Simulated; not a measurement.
# ZrTi3O8: the cell at several levels of theory

Aim: relax ZrTi3O8 in the tetragonal host structure with PBE, r2SCAN and PBEsol and see how far the functionals disagree on the cell. This is a trial cell built on a prototype, not taken from a measured structure, and it needn't be the compound's ground state.

The runs shown are made with an electronic-structure code. PAW datasets, plane waves, zero pressure. No spin polarisation and no zero-point or thermal motion; the cell was built from a prototype and may be hypothetical.

## 1. The cell

It is orthorhombic, Pmm2 (No. 25); conventional cell a = 3.490 Å, b = 6.979 Å, c = 5.065 Å, 10.28 Å³ an atom. Zr has 4 O at 2.01 Å; Ti has 4 O at 2.01 Å; O has 2 Ti at 2.01 Å; O has 2 Zr at 2.01 Å.

As a file:

```cif
data_structure
_symmetry_space_group_name_H-M 'Pmm2'
_symmetry_Int_Tables_number 25
_cell_length_a 3.4897
_cell_length_b 6.9794
_cell_length_c 5.0648
_cell_angle_alpha 90.000
_cell_angle_beta 90.000
_cell_angle_gamma 90.000
_cell_volume 123.36
loop_
_atom_site_label
_atom_site_type_symbol
_atom_site_symmetry_multiplicity
_atom_site_Wyckoff_symbol
_atom_site_fract_x
_atom_site_fract_y
_atom_site_fract_z
_atom_site_occupancy
Zr1 Zr 1 a 0.00000 0.00000 0.00000 1
Ti1 Ti 2 h 0.50000 0.25000 0.50000 1
O1 O 1 c 0.50000 0.00000 0.69823 1
O2 O 1 c 0.50000 0.00000 0.19823 1
O3 O 2 g 0.00000 0.25000 0.30177 1
O4 O 2 g 0.00000 0.25000 0.80177 1
Ti2 Ti 1 b 0.00000 0.50000 0.00000 1
O5 O 1 d 0.50000 0.50000 0.69823 1
O6 O 1 d 0.50000 0.50000 0.19823 1
```

## 2. Relaxing with PBE

The input, input.yaml:

```yaml
crystal:
  lattice:
    - [3.48970875, 0.0, 0.0]
    - [0.0, 6.97941749, 0.0]
    - [0.0, 0.0, 5.06483875]
  atoms:
    - { symbol: Zr, position: [0.0, 0.0, 0.0] }
    - { symbol: Ti, position: [0.5, 0.25, 0.5] }
    - { symbol: O, position: [0.5, 0.0, 0.69822509] }
    - { symbol: O, position: [0.5, 0.0, 0.19822509] }
    - { symbol: O, position: [0.0, 0.25, 0.30177491] }
    - { symbol: O, position: [0.0, 0.25, 0.80177491] }
    - { symbol: Ti, position: [0.0, 0.5, 0.0] }
    - { symbol: Ti, position: [0.5, 0.75, 0.5] }
    - { symbol: O, position: [0.5, 0.5, 0.69822509] }
    - { symbol: O, position: [0.5, 0.5, 0.19822509] }
    - { symbol: O, position: [0.0, 0.75, 0.30177491] }
    - { symbol: O, position: [0.0, 0.75, 0.80177491] }
kpoints:
  mp_grid: { grid: [6, 4, 4] }
hamiltonian:
  xc: pbe
scf:
  occupations: { method: fermi_dirac, width: 0.02 }
relax:
  f_tol: 0.005
  cell: {}
output:
  write_density: true
  write_potential: true
  elf: true
  volumetric_format: npy
```

The log of the run:

```text
Engine: dft, x86_64-unknown-linux-gnu
Pseudopotentials: kind: paw
Pseudopotential: Zr, paw, valence charge 12, recommended cutoff 420 eV (normal), Zr.paw
Pseudopotential: Ti, paw, valence charge 12, recommended cutoff 420 eV (normal), Ti.paw
Pseudopotential: O, paw, valence charge 6, recommended cutoff 420 eV (normal), O.paw
Functional definition: PBE
  parameter kappa = 0.804
  parameter beta = 0.06672455060314922
  exchange = pbe_x(kappa = kappa, mu = beta*pi^2/3)
  correlation = pbe_c(beta = beta)
Crystal: 12 atoms, lattice volume = 123.360 Å³
Basis set: ecut = 420 eV, 2429 PW (Γ), exchange–correlation on 48×96×72 points (8 copies of the dense FFT grid, shifted against one another)
Bands: 60, of which v1, the nominal top of the filled ones, is band 48 counted from 1 (47 counted from 0)
Symmetry: 4 space group operations
Space group: Pmm2 (ITA 25), of the structure as read, at distance tolerance 5.0e-5 Å
k-points: 36 of 96 (time reversal used)
Non-local potential: Zr, projectors of the file, l = 0: 3, l = 1: 2, l = 2: 2, l = 3: 2
Non-local potential: Ti, projectors of the file, l = 0: 3, l = 1: 2, l = 2: 3, l = 3: 1
Non-local potential: O, projectors of the file, l = 0: 2, l = 1: 2, l = 2: 1
PAW form: soft (Blöchl's): semilocal exchange-correlation on the pseudo side does not see the compensation charge
PAW one-centre angular grid: Zr, 590 points (default); XC on 64 Gauss nodes
PAW one-centre angular grid: Ti, 590 points (default); XC on 64 Gauss nodes
PAW one-centre angular grid: O, 110 points (default); XC on 64 Gauss nodes
Initial density: superposition of atomic densities (neutral atoms: chi_scale 0, normalization atom), corrected by the library's trained network
Initial wavefunctions: pseudopotential atomic-orbital guess
Functional: x = pbe(κ = 0.804, μ = 0.2195149727645171), c = pbe(β = 0.06672455060314922)
SCF iter   1: F=—  HF=-16237.724929 eV  |F-HF|=—  |Δ(HF+E_count)|=         —  Δρ=4.66e-3  dr2=2.38e-2  ethr=1.77e-3  ⟨swp⟩=5.6  Hψ=7959  notcnv=0
preconditioner: auto → Resta (q_TF=auto, 2.617 Å⁻¹)  ε∞=7.5  [insulator: Δε(μ)=2.008 eV  Ē_g=10.990 eV  σ=0.020 eV  W_gap=1.00  n_scr=38 (ndim 8)  ℏωp=28.0 eV  f_vac=0.021  D(μ)=0.00/eV (n_scr^D=0)  ε∞_Penn≈7.5]
SCF iter   2: F=—  HF=-16237.725268 eV  |F-HF|=—  |Δ(HF+E_count)|=   3.39e-4  Δρ=3.15e-3  dr2=7.78e-3  ethr=2.48e-5  ⟨swp⟩=2.4  Hψ=4207  notcnv=0  defer=210
SCF iter   3: F=—  HF=-16237.725405 eV  |F-HF|=—  |Δ(HF+E_count)|=   1.38e-4  Δρ=1.49e-3  dr2=1.46e-3  ethr=8.11e-6  ⟨swp⟩=2.0  Hψ=3011  notcnv=0  defer=210
SCF iter   4: F=—  HF=-16237.726317 eV  |F-HF|=—  |Δ(HF+E_count)|=   9.12e-4  Δρ=5.92e-4  dr2=4.13e-4  ethr=1.53e-6  ⟨swp⟩=2.0  Hψ=3009  notcnv=0  defer=210
SCF iter   5: F=—  HF=-16237.726634 eV  |F-HF|=—  |Δ(HF+E_count)|=   3.17e-4  Δρ=1.67e-4  dr2=4.95e-5  ethr=4.30e-7  ⟨swp⟩=2.0  Hψ=2767  notcnv=0  defer=210
SCF iter   6: F=—  HF=-16237.725642 eV  |F-HF|=—  |Δ(HF+E_count)|=   9.92e-4  Δρ=1.14e-4  dr2=1.98e-5  ethr=5.15e-8  ⟨swp⟩=2.0  Hψ=2909  notcnv=0  defer=210
SCF iter   7: F=—  HF=-16237.725643 eV  |F-HF|=—  |Δ(HF+E_count)|=   1.42e-6  Δρ=3.79e-5  dr2=2.22e-6  ethr=2.06e-8  ⟨swp⟩=2.0  Hψ=2866  notcnv=0  defer=210
SCF iter   8: F=—  HF=-16237.725645 eV  |F-HF|=—  |Δ(HF+E_count)|=   1.08e-6  Δρ=2.81e-5  dr2=1.02e-6  ethr=2.31e-9  ⟨swp⟩=2.0  Hψ=3021  notcnv=0  defer=210
SCF iter   9: F=-16237.725645 eV  HF=-16237.725645 eV  |F-HF|=6.98e-10  |Δ(HF+E_count)|=   1.16e-7  Δρ=7.93e-6  dr2=8.13e-8  ethr=1.04e-10  ⟨swp⟩=6.6  Hψ=13576  notcnv=0
SCF 1 converged in 9 iterations: F = -16237.725645 eV  dr2 = 8.13e-8
relax step   1: F+E_penalty+E_count = -16237.72564462 eV  Δ(F+E_penalty+E_count) = +0.000e0 eV  max|allowed force component| = 1.979e0 eV/Å  Δτ_max = 0.0000 Å  P = -3.761 GPa  Ω = 123.360 Å³  (9 SCF iters, dr2 threshold 1.00e-7 eV, accepted)
[... from here on, the SCF cycles and remarks between the steps are left out, and one step in 2 is shown ...]
relax step   2: F+E_penalty+E_count = -16238.18681715 eV  Δ(F+E_penalty+E_count) = -4.612e-1 eV  max|allowed force component| = 1.042e0 eV/Å  Δτ_max = 0.0927 Å  P = -2.845 GPa  Ω = 122.686 Å³  energy of the carried Pulay correction = +3.418e-3 eV  (8 SCF iters, dr2 threshold 1.20e-6 eV, accepted)
relax step   4: F+E_penalty+E_count = -16238.54436175 eV  Δ(F+E_penalty+E_count) = -1.167e-1 eV  max|allowed force component| = 9.908e-1 eV/Å  Δτ_max = 0.1270 Å  P = +0.739 GPa  Ω = 123.939 Å³  energy of the carried Pulay correction = -2.922e-3 eV  (9 SCF iters, dr2 threshold 1.20e-6 eV, accepted)
relax step   6: F+E_penalty+E_count = -16238.71707688 eV  Δ(F+E_penalty+E_count) = -1.046e-1 eV  max|allowed force component| = 5.747e-1 eV/Å  Δτ_max = 0.1152 Å  P = -0.279 GPa  Ω = 128.639 Å³  energy of the carried Pulay correction = -2.613e-2 eV  (8 SCF iters, dr2 threshold 1.20e-6 eV, accepted)
relax step   8: F+E_penalty+E_count = -16238.83267631 eV  Δ(F+E_penalty+E_count) = -7.333e-2 eV  max|allowed force component| = 2.814e-1 eV/Å  Δτ_max = 0.1053 Å  P = +0.413 GPa  Ω = 130.490 Å³  energy of the carried Pulay correction = -3.504e-2 eV  (9 SCF iters, dr2 threshold 1.20e-6 eV, accepted)
relax step  10: F+E_penalty+E_count = -16238.83953074 eV  Δ(F+E_penalty+E_count) = -3.001e-3 eV  max|allowed force component| = 1.253e-1 eV/Å  Δτ_max = 0.0240 Å  P = +0.215 GPa  Ω = 131.080 Å³  energy of the carried Pulay correction = -3.785e-2 eV  (7 SCF iters, dr2 threshold 1.20e-6 eV, accepted)
relax step  12: F+E_penalty+E_count = -16238.84078129 eV  Δ(F+E_penalty+E_count) = -2.778e-4 eV  max|allowed force component| = 7.458e-3 eV/Å  Δτ_max = 0.0027 Å  P = +0.002 GPa  Ω = 131.250 Å³  energy of the carried Pulay correction = -3.866e-2 eV  (6 SCF iters, dr2 threshold 1.85e-8 eV, accepted)
relax step  14: F+E_penalty+E_count = -16239.00335193 eV  Δ(F+E_penalty+E_count) = -1.626e-1 eV  max|allowed force component| = 1.423e-2 eV/Å  Δτ_max = 0.0000 Å  P = +1.674 GPa  Ω = 131.251 Å³  stress off target by 3.03e0 GPa  SCF on the basis re-selected at this cell (its energy is not comparable with the rows above)  (11 SCF iters)
relax step  16: F+E_penalty+E_count = -16239.04970180 eV  Δ(F+E_penalty+E_count) = -1.046e-3 eV  max|allowed force component| = 3.076e-1 eV/Å  Δτ_max = 0.1076 Å  P = +0.600 GPa  Ω = 139.640 Å³  energy of the carried Pulay correction = -5.088e-2 eV  (9 SCF iters, dr2 threshold 1.20e-6 eV, accepted)
relax step  18: F+E_penalty+E_count = -16239.05286725 eV  Δ(F+E_penalty+E_count) = -1.997e-3 eV  max|allowed force component| = 3.752e-2 eV/Å  Δτ_max = 0.0067 Å  P = -0.066 GPa  Ω = 140.363 Å³  energy of the carried Pulay correction = -5.652e-2 eV  (6 SCF iters, dr2 threshold 1.20e-6 eV, accepted)
relax step  20: F+E_penalty+E_count = -16239.05258699 eV  Δ(F+E_penalty+E_count) = +4.360e-4 eV  max|allowed force component| = 9.026e-3 eV/Å  Δτ_max = 0.0012 Å  P = -0.018 GPa  Ω = 140.424 Å³  energy of the carried Pulay correction = -5.700e-2 eV  (6 SCF iters, dr2 threshold 2.09e-8 eV, accepted)
relax step  22: F+E_penalty+E_count = -16239.14380494 eV  Δ(F+E_penalty+E_count) = -9.123e-2 eV  max|allowed force component| = 4.815e-3 eV/Å  Δτ_max = 0.0000 Å  P = +0.383 GPa  Ω = 140.426 Å³  stress off target by 1.25e0 GPa  SCF on the basis re-selected at this cell (its energy is not comparable with the rows above)  (10 SCF iters)
relax step  24: F+E_penalty+E_count = -16239.14356081 eV  Δ(F+E_penalty+E_count) = +5.697e-3 eV  max|allowed force component| = 6.400e-2 eV/Å  Δτ_max = 0.0430 Å  P = +0.232 GPa  Ω = 145.500 Å³  energy of the carried Pulay correction = -2.523e-2 eV  (8 SCF iters, dr2 threshold 8.77e-7 eV, accepted)
relax step  26: F+E_penalty+E_count = -16239.14149486 eV  Δ(F+E_penalty+E_count) = -4.235e-4 eV  max|allowed force component| = 6.080e-3 eV/Å  Δτ_max = 0.0018 Å  P = -0.018 GPa  Ω = 146.021 Å³  energy of the carried Pulay correction = -2.824e-2 eV  (6 SCF iters, dr2 threshold 4.76e-8 eV, accepted)
relax step  28: F+E_penalty+E_count = -16239.17858063 eV  Δ(F+E_penalty+E_count) = -3.693e-2 eV  max|allowed force component| = 5.172e-3 eV/Å  Δτ_max = 0.0000 Å  P = +0.129 GPa  Ω = 145.997 Å³  stress off target by 5.32e-1 GPa  SCF on the basis re-selected at this cell (its energy is not comparable with the rows above)  (9 SCF iters)
relax step  30: F+E_penalty+E_count = -16239.16935475 eV  Δ(F+E_penalty+E_count) = +3.443e-3 eV  max|allowed force component| = 7.145e-2 eV/Å  Δτ_max = 0.0110 Å  P = -0.189 GPa  Ω = 149.166 Å³  energy of the carried Pulay correction = -1.439e-2 eV  (8 SCF iters, dr2 threshold 2.03e-7 eV, rejected (line search))
relax step  32: F+E_penalty+E_count = -16239.17038586 eV  Δ(F+E_penalty+E_count) = +8.229e-4 eV  max|allowed force component| = 2.801e-3 eV/Å  Δτ_max = 0.0022 Å  P = +0.006 GPa  Ω = 149.089 Å³  energy of the carried Pulay correction = -1.401e-2 eV  (8 SCF iters, dr2 threshold 5.44e-9 eV, accepted)
relax step  34: F+E_penalty+E_count = -16239.18262083 eV  Δ(F+E_penalty+E_count) = +4.328e-3 eV  max|allowed force component| = 2.245e-2 eV/Å  Δτ_max = 0.0167 Å  P = +0.020 GPa  Ω = 150.402 Å³  energy of the carried Pulay correction = -5.578e-3 eV  (8 SCF iters, dr2 threshold 1.49e-7 eV, accepted)
relax step  36: F+E_penalty+E_count = -16239.18114767 eV  Δ(F+E_penalty+E_count) = -1.560e-4 eV  max|allowed force component| = 3.254e-3 eV/Å  Δτ_max = 0.0009 Å  P = -0.014 GPa  Ω = 150.756 Å³  energy of the carried Pulay correction = -7.150e-3 eV  (7 SCF iters, dr2 threshold 1.06e-8 eV, accepted)
relax step  38: F+E_penalty+E_count = -16239.18625322 eV  Δ(F+E_penalty+E_count) = +2.812e-3 eV  max|allowed force component| = 6.479e-3 eV/Å  Δτ_max = 0.0098 Å  P = +0.023 GPa  Ω = 151.513 Å³  energy of the carried Pulay correction = -3.117e-3 eV  (9 SCF iters, dr2 threshold 1.91e-8 eV, accepted)
relax step  40: F+E_penalty+E_count = -16239.18934451 eV  Δ(F+E_penalty+E_count) = -3.427e-3 eV  max|allowed force component| = 1.450e-3 eV/Å  Δτ_max = 0.0000 Å  P = +0.008 GPa  Ω = 151.594 Å³  stress off target by 4.67e-2 GPa  SCF on the basis re-selected at this cell (its energy is not comparable with the rows above)  (7 SCF iters)
[... 1 line left out ...]
SCF converged after 7 iterations
Free energy (F): -16239.189345 eV
Harris-Foulkes:  -16239.189345 eV  (|F-HF|=8.19e-11)
Internal energy: -16239.189345 eV  (E = F + TS)
E sigma→0 (E₀):  -16239.189345 eV
Fermi energy:    7.961019 eV
--- Per-component energies (eV) ---
  E_band       = -896.706729
  E_kinetic    = 2552.569795
  E_local      = -7881.887448  (includes V_loc(G=0)·N_el)
  E_nonlocal   = 468.800052
  E_hartree    = 3071.900991
  E_xc         = -1048.491052
  E_vxc        = -1315.100444  (∫ρ·V_xc dr)
  E_paw        = -7352.391517  (= ΣΔE_a)
  E_vpaw       = -864.910976  (= ΣTr[D̂ρ^β])
  E_aug_tail   = 0.020061  (compensation charges beyond the density's cutoff)
  E_ewald      = -6049.710227
  E_smearing   = -0.000000  (= −TS)
  E_closure    = -0.000000  (closes the sum)
  Σ components = -16239.189345   (vs F -16239.189345, Δ=0.00e0)
--- Forces (eV/Å), atoms counted from 1 ---
  atom   1  Zr     0.00000000     0.00000000    -0.00145004
  atom   2  Ti     0.00000000     0.00025904     0.00026334
  atom   3  O      0.00000000     0.00000000     0.00001665
  atom   4  O      0.00000000     0.00000000    -0.00029622
  atom   5  O      0.00000000     0.00041373     0.00047486
  atom   6  O     -0.00000000    -0.00105616     0.00038882
  atom   7  Ti     0.00000000     0.00000000     0.00141797
  atom   8  Ti     0.00000000    -0.00025904     0.00026334
  atom   9  O      0.00000000     0.00000000    -0.00109060
  atom  10  O      0.00000000     0.00000000    -0.00084811
  atom  11  O      0.00000000    -0.00041373     0.00047486
  atom  12  O      0.00000000     0.00105616     0.00038882
  max |Σ_I F_I| component: 3.68e-6 eV/Å
--- Stress (GPa, compression-positive) ---
       -0.012669       0.000000       0.000000
        0.000000      -0.009615       0.000000
        0.000000       0.000000       0.046688
  P = ⅓ Tr σ = 0.0081 GPa (0.081 kbar)
--- Band table (eV; the first three rows and the last of 36) ---
[... 4 lines left out ...]
--- Relaxed structure (34 steps of the walk, 33 accepted, 6 SCFs on fresh bases) ---
  F+E_penalty+E_count = -16239.18934451 eV   max|allowed force component| = 1.450e-3 eV/Å   (the final SCF, on the basis selected at the relaxed cell)
  cell:  # Å, volume = 151.5939 Å³
    - [3.7992075757866166, 0.0, 0.0]
    - [0.0, 6.223997291060528, 0.0]
    - [0.0, 0.0, 6.410903279659151]
  atoms:
    - { symbol: Zr, position: [-7.08544282903166e-35, 1.573958210816086e-19, 0.06387160345539214] }
    - { symbol: Ti, position: [0.5, 0.2526464091046546, 0.42851288539433463] }
    - { symbol: O, position: [0.5, 1.573958210816086e-19, 0.5828716787703483] }
    - { symbol: O, position: [0.5, 1.573958210816086e-19, 0.1791844400332579] }
    - { symbol: O, position: [-6.74051254932221e-35, 0.2514142912769498, 0.3343142569973458] }
    - { symbol: O, position: [3.982507521145382e-34, 0.27248457632124506, 0.905279493621913] }
    - { symbol: Ti, position: [-7.08544282903166e-35, 0.5, 0.07859338095057694] }
    - { symbol: Ti, position: [0.5, 0.7473535908953457, 0.42851288539433463] }
    - { symbol: O, position: [0.5, 0.5, 0.5824915170066097] }
    - { symbol: O, position: [0.5, 0.5, 0.1767741077566282] }
    - { symbol: O, position: [-6.568047409467483e-35, 0.7485857087230503, 0.3343142569973458] }
    - { symbol: O, position: [3.154674849842697e-34, 0.7275154236787552, 0.905279493621913] }
```

Wall time 2.1 min (1 × NVIDIA H100 80GB HBM3 with 2 threads of AMD EPYC 7R13 (Zen 3), shared host); peak host memory 1.1 GiB.

Ionic steps: (the first and last twelve)

| step | energy change (meV/atom) | largest force (eV/Å) | pressure (GPa) | volume (Å³/atom) |
| --- | --- | --- | --- | --- |
| 1 | 0.0 | 1.9794 | -3.76 | 10.280 |
| 2 | -38.4 | 1.0419 | -2.85 | 10.224 |
| 3 | -58.5 | 0.8043 | 0.64 | 10.183 |
| 4 | -68.2 | 0.9908 | 0.74 | 10.328 |
| 5 | -73.9 | 1.0813 | 2.74 | 10.567 |
| 6 | -82.6 | 0.5747 | -0.28 | 10.720 |
| 7 | -86.1 | 0.5328 | -1.26 | 10.754 |
| 8 | -92.3 | 0.2813 | 0.41 | 10.874 |
| 9 | -92.6 | 0.1518 | 0.15 | 10.947 |
| 10 | -92.8 | 0.1253 | 0.22 | 10.923 |
| 11 | -92.9 | 0.0172 | -0.03 | 10.942 |
| 12 | -92.9 | 0.0075 | 0.00 | 10.937 |
| 29 | -120.6 | 0.0570 | 0.21 | 12.374 |
| 30* | -120.3 | 0.0715 | -0.19 | 12.430 |
| 31 | -120.5 | 0.0093 | 0.00 | 12.410 |
| 32 | -120.4 | 0.0028 | 0.01 | 12.424 |
| 33 | -121.8 | 0.0027 | 0.06 | 12.424 |
| 34 | -121.4 | 0.0225 | 0.02 | 12.533 |
| 35 | -121.3 | 0.0105 | 0.01 | 12.566 |
| 36 | -121.3 | 0.0033 | -0.01 | 12.563 |
| 37 | -122.0 | 0.0036 | 0.01 | 12.563 |
| 38 | -121.7 | 0.0065 | 0.02 | 12.626 |
| 39 | -121.7 | 0.0014 | 0.00 | 12.633 |
| 40 | -122.0 | 0.0014 | 0.01 | 12.633 |

A star marks a trial step that the optimiser took back.

Steps 33, 37, 40 solve the same cell on a plane-wave basis chosen anew, so the energy can jump there without a move.

The table lists every geometry solved, with passes on a fresh basis, whose energies don't compare exactly with the rows above.

Edges and angles are those of the input's own cell, so that the axes keep their names.

```
                       before   after    change
                a (Å)   3.490   3.799   +8.87 %
                b (Å)   6.979   6.224  -10.82 %
                c (Å)   5.065   6.411  +26.58 %
                α (°)  90.000  90.000   +0.00 %
                β (°)  90.000  90.000   +0.00 %
                γ (°)  90.000  90.000   +0.00 %
     volume (Å³/atom)  10.280  12.633  +22.89 %
shortest distance (Å)   2.013   1.800  -10.59 %
          space group    Pmm2    Pmm2      same
```

Density in a lattice plane of the grid's cell (edges 6.22 and 6.41 Å, at 0.000 of the third edge), which holds Zr and O and Ti.

Values in e/Å³, 12 rows by 12 columns:
```
0.74 0.50 1.72 7.07 4.63 0.67 0.29 0.67 4.63 7.07 1.72 0.50
0.06 0.13 0.78 3.33 1.99 0.30 0.08 0.30 1.99 3.33 0.78 0.13
0.02 0.03 0.12 0.26 0.19 0.06 0.02 0.06 0.19 0.26 0.12 0.03
0.01 0.01 0.02 0.03 0.02 0.01 0.01 0.01 0.02 0.03 0.02 0.01
0.01 0.02 0.02 0.03 0.02 0.02 0.01 0.02 0.02 0.03 0.02 0.02
0.02 0.04 0.14 0.24 0.14 0.05 0.02 0.05 0.14 0.24 0.14 0.04
0.04 0.14 0.98 2.79 1.04 0.15 0.04 0.15 1.04 2.79 0.98 0.14
0.07 0.28 2.83 7.66 3.03 0.30 0.07 0.30 3.03 7.66 2.83 0.28
0.20 0.28 1.07 2.69 1.11 0.27 0.19 0.27 1.11 2.69 1.07 0.28
2.55 1.36 0.33 0.31 0.29 1.56 4.21 1.56 0.29 0.31 0.33 1.36
3.13 3.48 0.53 0.28 0.40 4.88 9.98 4.88 0.40 0.28 0.53 3.48
4.16 2.49 0.89 1.84 1.39 1.99 5.20 1.99 1.39 1.84 0.89 2.49
```
Columns run along the first of these edges and rows up along the second, over one cell in 12 and 12 even steps from the bottom left corner. Atoms in the plane (fractional): Zr at (0.00, 0.06), O at (0.25, 0.33), O at (0.27, 0.91), Ti at (0.50, 0.08), O at (0.75, 0.33), O at (0.73, 0.91).

ELF in the same plane.

Ten even steps from '0' (0.00) to '9' (0.84):
```
984379669832323896697348
321598448962026984489512
002799999972027999999720
002689999851015899998620
000257877520002577875200
000011221000000012211000
000000000000000000000000
000000000000000000000000
000011221000000012211000
000246764200000246764200
002589998620002689998520
014899899841014899899841
016997369961016996379961
015997579951015997579951
002599999620002699999520
653247874124542147874235
999511210278787201211599
369821211473037411212896
048724663363136336642784
888448997347774379984488
```
Columns run along the first of these edges and rows up along the second, over one cell in 24 and 20 even steps from the bottom left corner. Atoms in the plane (fractional): Zr at (0.00, 0.06), O at (0.25, 0.33), O at (0.27, 0.91), Ti at (0.50, 0.08), O at (0.75, 0.33), O at (0.73, 0.91).

Both are smooth fields of the valence electrons: close to the nuclei they are not physical.

Maxima of ELF outside the ion cores: 0.85 beside O, off the lines to its neighbours, 0.6 Å from O; 0.85 in the shell around O, 0.6 Å from O.

[end of part 1 of 3]
